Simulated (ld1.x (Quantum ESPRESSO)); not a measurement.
**Tb: generating and testing an RRKJ potential**

Do these settings give a usable potential? It is generated, then checked for transferability, scattering, ghosts and hardness.

Method: ld1.x (Quantum ESPRESSO) 7.5, PBE, scalar-relativistic.

## 1. Settings

The settings as typed:

| Property | Result |
| --- | --- |
| element | terbium (Tb, Z = 65) |
| type | norm-conserving RRKJ (Kleinman–Bylander form) |
| frozen core | [Xe] |
| valence charge | 11 |
| reference configuration | 4f9 5d0 6s2 6p0 |
| partial waves | 6p (bound, empty): rc 3.45 bohr; 5d (bound, empty): rc 3.80 bohr; 4f (bound): rc 1.35 bohr; 6s (bound): rc 3.00 bohr |
| local potential | the s channel |
| core correction | not asked for |

The nodes and maxima of the atom's own shells, from an earlier all-electron run, set the scale for the radii.

All-electron outer shells of the reference configuration (PBE, scalar-relativistic, ld1.x):

| shell | level (eV) | outermost node (bohr) | outermost maximum (bohr) |
| --- | --- | --- | --- |
| 5s | -47.48 | 0.64 | 1.18 |
| 5p | -24.83 | 0.69 | 1.35 |
| 6s | -3.70 | 1.60 | 3.54 |
| 4f | -3.03 | – | 0.56 |
| 5d | -1.30 | 0.78 | 2.12 |
| 6p | -1.17 | 1.96 | 4.83 |

## 2. The generation run

Input file Tb.in:

```
 &input
   title='Tb', zed=65., rel=1, dft='PBE', iswitch=3,
   config='[Xe] 4f9 5d0 6s2 6p0',
   nld=4, rlderiv=4.10, eminld=-2.0, emaxld=5.0, deld=0.02
 /
 &inputp
   pseudotype=2, tm=.false., rho0=0.02, lloc=0,
   nlcc=.false.,
   file_pseudopw='Tb.UPF', file_wfcaegen='ae.wfc', file_wfcncgen='nc.wfc', file_beta='beta', file_chi='chi'
 /
4
6P  2  1   0.00   0.00  3.45  3.45  0.0
5D  3  2   0.00   0.00  3.80  3.80  0.0
4F  4  3   9.00   0.00  1.35  1.35  0.0
6S  1  0   2.00   0.00  3.00  3.00  0.0
 &test
   configts(1)='4f9 5d0 6s2 6p0'
 /
```

Command:

```
$ ld1.x < Tb.in > Tb.out
```

What the program wrote to Tb.out (without the banner and most projector matrices):

```text
     Program LD1 v.7.5
     --------------------------- All-electron run ----------------------------

     Tb
     scalar relativistic calculation

     atomic number is 65.00
     dft =PBE   lsd =0 sic =0 latt =0  beta=0.20 tr2=1.0E-14
     Exchange-correlation= PBE
                           (   1   4   3   4   0   0   0)
     mesh =1263 r(mesh) =  99.54529 a.u. xmin = -7.00 dx = 0.01250
     1 Ry =  13.60569312 eV, c = 137.03599908

     n l     nl                  e(Ry)          e(Ha)          e(eV)
     1 0     1S 1( 2.00)     -3811.8057     -1905.9029    -51862.2592
     2 0     2S 1( 2.00)      -631.8709      -315.9354     -8597.0414
     2 1     2P 1( 6.00)      -561.4285      -280.7143     -7638.6239
     3 0     3S 1( 2.00)      -140.1452       -70.0726     -1906.7726
     3 1     3P 1( 6.00)      -118.4253       -59.2126     -1611.2582
     4 0     4S 1( 2.00)       -27.7556       -13.8778      -377.6348
     4 1     4P 1( 6.00)       -20.6065       -10.3033      -280.3658
     3 2     3D 1(10.00)       -90.1443       -45.0722     -1226.4764
     5 0     5S 1( 2.00)        -3.4900        -1.7450       -47.4834
     5 1     5P 1( 6.00)        -1.8249        -0.9125       -24.8292
     4 2     4D 1(10.00)       -10.7983        -5.3992      -146.9188
     4 3     4F 1( 9.00)        -0.2226        -0.1113        -3.0293
     5 2     5D 1( 0.00)        -0.0956        -0.0478        -1.3001
     6 0     6S 1( 2.00)        -0.2723        -0.1361        -3.7045
     6 1     6P 1( 0.00)        -0.0861        -0.0431        -1.1719

     final scf error:  9.3E-15 reached in  29 iterations

     Etot =  -23417.890058 Ry,  -11708.945029 Ha, -318616.625721 eV

     Ekin =   25206.987023 Ry,   12603.493512 Ha,  342958.529995 eV
     Encl =  -57232.422066 Ry,  -28616.211033 Ha, -778686.771319 eV
     Eh   =    9119.289929 Ry,    4559.644965 Ha,  124074.260275 eV
     Exc  =    -511.744945 Ry,    -255.872472 Ha,   -6962.644673 eV

     normalization and overlap integrals

     s(1S/1S) =  1.000000  <r> =   0.0215  <r2> =    0.0006  r(max) =   0.0136
     s(2S/2S) =  1.000000  <r> =   0.0915  <r2> =    0.0099  r(max) =   0.0772
     s(2P/2P) =  1.000000  <r> =   0.0809  <r2> =    0.0080  r(max) =   0.0632
     s(3S/3S) =  1.000000  <r> =   0.2393  <r2> =    0.0655  r(max) =   0.2205
     s(3P/3P) =  1.000000  <r> =   0.2381  <r2> =    0.0657  r(max) =   0.2150
     s(4S/4S) =  1.000000  <r> =   0.5414  <r2> =    0.3309  r(max) =   0.5031
     s(4P/4P) =  1.000000  <r> =   0.5736  <r2> =    0.3743  r(max) =   0.5289
     s(3D/3D) =  1.000000  <r> =   0.2165  <r2> =    0.0551  r(max) =   0.1761
     s(5S/5S) =  1.000000  <r> =   1.3267  <r2> =    1.9829  r(max) =   1.1772
     s(5P/5P) =  1.000000  <r> =   1.5733  <r2> =    2.8232  r(max) =   1.3507
     s(4D/4D) =  1.000000  <r> =   0.6238  <r2> =    0.4517  r(max) =   0.5491
     s(4F/4F) =  1.000000  <r> =   0.9101  <r2> =    1.1651  r(max) =   0.5561
     s(5D/5D) =  1.000000  <r> =   3.4626  <r2> =   15.4701  r(max) =   2.1183
     s(6S/6S) =  1.000000  <r> =   4.1636  <r2> =   19.7612  r(max) =   3.5364
     s(6P/6P) =  1.000000  <r> =   5.9742  <r2> =   41.2636  r(max) =   4.8337

     ------------------------ End of All-electron run ------------------------

     --------------------- Generating NC pseudopotential ---------------------

      Generating local pot.: lloc=0, matching radius rcloc =   3.0000

      Wfc   6P  rcut= 3.492  Estimated cut-off energy=       13.80 Ry
      This function has    0 nodes for 0 < r <    3.492

      Wfc   5D  rcut= 3.764  Estimated cut-off energy=       16.43 Ry
      This function has    0 nodes for 0 < r <    3.764

      Wfc   4F  rcut= 1.351  Estimated cut-off energy=      162.82 Ry
      This function has    0 nodes for 0 < r <    1.351

     ------------------- End of pseudopotential generation -------------------

     [... the all-electron block is printed once more ...]


     Computing logarithmic derivative in   4.08321
     Message from routine compute phi:
     negative determinant

      ld=  -0.179857 f2ae  0.076723 faenor  0.582973
     Computing logarithmic derivative in   4.08321
     Computing the partial wave expansion
       no projector for channel:   0
     R is outside the sphere for l=    1 j= 0.00
     R is outside the sphere for l=    2 j= 0.00
     R is outside the sphere for l=    3 j= 0.00

     ---------------------- Testing the pseudopotential ----------------------

     Tb
     scalar relativistic calculation

     atomic number is 65.00   valence charge is 11.00
     dft =PBE   lsd =0 sic =0 latt =0  beta=0.20 tr2=1.0E-14
     mesh =1263 r(mesh) =  99.54529 xmin = -7.00 dx = 0.01250

     n l     nl             e AE (Ry)        e PS (Ry)    De AE-PS (Ry)
     4 3     4F   1( 9.00)       -0.22265       -0.22265        0.00000
     3 2     5D   1( 0.00)       -0.09556       -0.09556        0.00000
     1 0     6S   1( 2.00)       -0.27228       -0.27228        0.00000
     2 1     6P   1( 0.00)       -0.08613       -0.08613       -0.00000

     eps = 5.7E-15  iter = 11

     Etot =  -23417.890058 Ry,  -11708.945029 Ha, -318616.625721 eV
     Etotps =   -85.081048 Ry,     -42.540524 Ha,   -1157.586631 eV

     Ekin =     214.008822 Ry,     107.004411 Ha,    2911.738359 eV
     Encl =    -145.215667 Ry,     -72.607833 Ha,   -1975.759799 eV
     Ehrt =      86.905987 Ry,      43.452993 Ha,    1182.416187 eV
     Ecxc =     -15.062033 Ry,      -7.531016 Ha,    -204.929393 eV
     Epseu=    -225.718158 Ry,    -112.859079 Ha,   -3071.051984 eV

     ---------------------- End of pseudopotential test ----------------------
```

Run time: 5.8 s. Hardware: 1 thread of Neoverse-V1, shared host. (Generation and the later configuration tests together.)

Partial waves on a coarse radial grid (AE all-electron, PS pseudo):

```csv
r (bohr),6s AE,6s PS,4f AE,4f PS
0.190,-0.1001,0.0124,0.3612,0.0316
0.380,0.1371,0.0256,0.9254,0.3526
0.570,0.0603,0.0402,1.0652,0.9653
0.760,-0.1340,0.0572,0.9736,1.2650
0.950,-0.2374,0.0773,0.8255,1.0274
1.140,-0.2333,0.1018,0.6836,0.7134
1.330,-0.1590,0.1315,0.5626,0.5627
1.520,-0.0511,0.1674,0.4633,0.4633
1.710,0.0651,0.2099,0.3829,0.3829
1.900,0.1750,0.2588,0.3180,0.3180
2.090,0.2715,0.3125,0.2656,0.2656
2.280,0.3520,0.3678,0.2233,0.2233
2.470,0.4163,0.4205,0.1890,0.1890
2.660,0.4657,0.4663,0.1610,0.1610
2.850,0.5019,0.5019,0.1380,0.1380
3.040,0.5268,0.5268,0.1190,0.1190
3.230,0.5421,0.5421,0.1032,0.1032
3.420,0.5492,0.5492,0.0900,0.0900
3.610,0.5494,0.5494,0.0788,0.0788
3.800,0.5437,0.5437,0.0693,0.0693
3.990,0.5332,0.5332,0.0611,0.0611
4.180,0.5188,0.5188,0.0540,0.0540
4.370,0.5012,0.5012,0.0478,0.0478
4.560,0.4813,0.4813,0.0425,0.0425
4.750,0.4596,0.4596,0.0377,0.0377
4.940,0.4368,0.4368,0.0336,0.0336
```

(Part 1 of 2 ends here.)
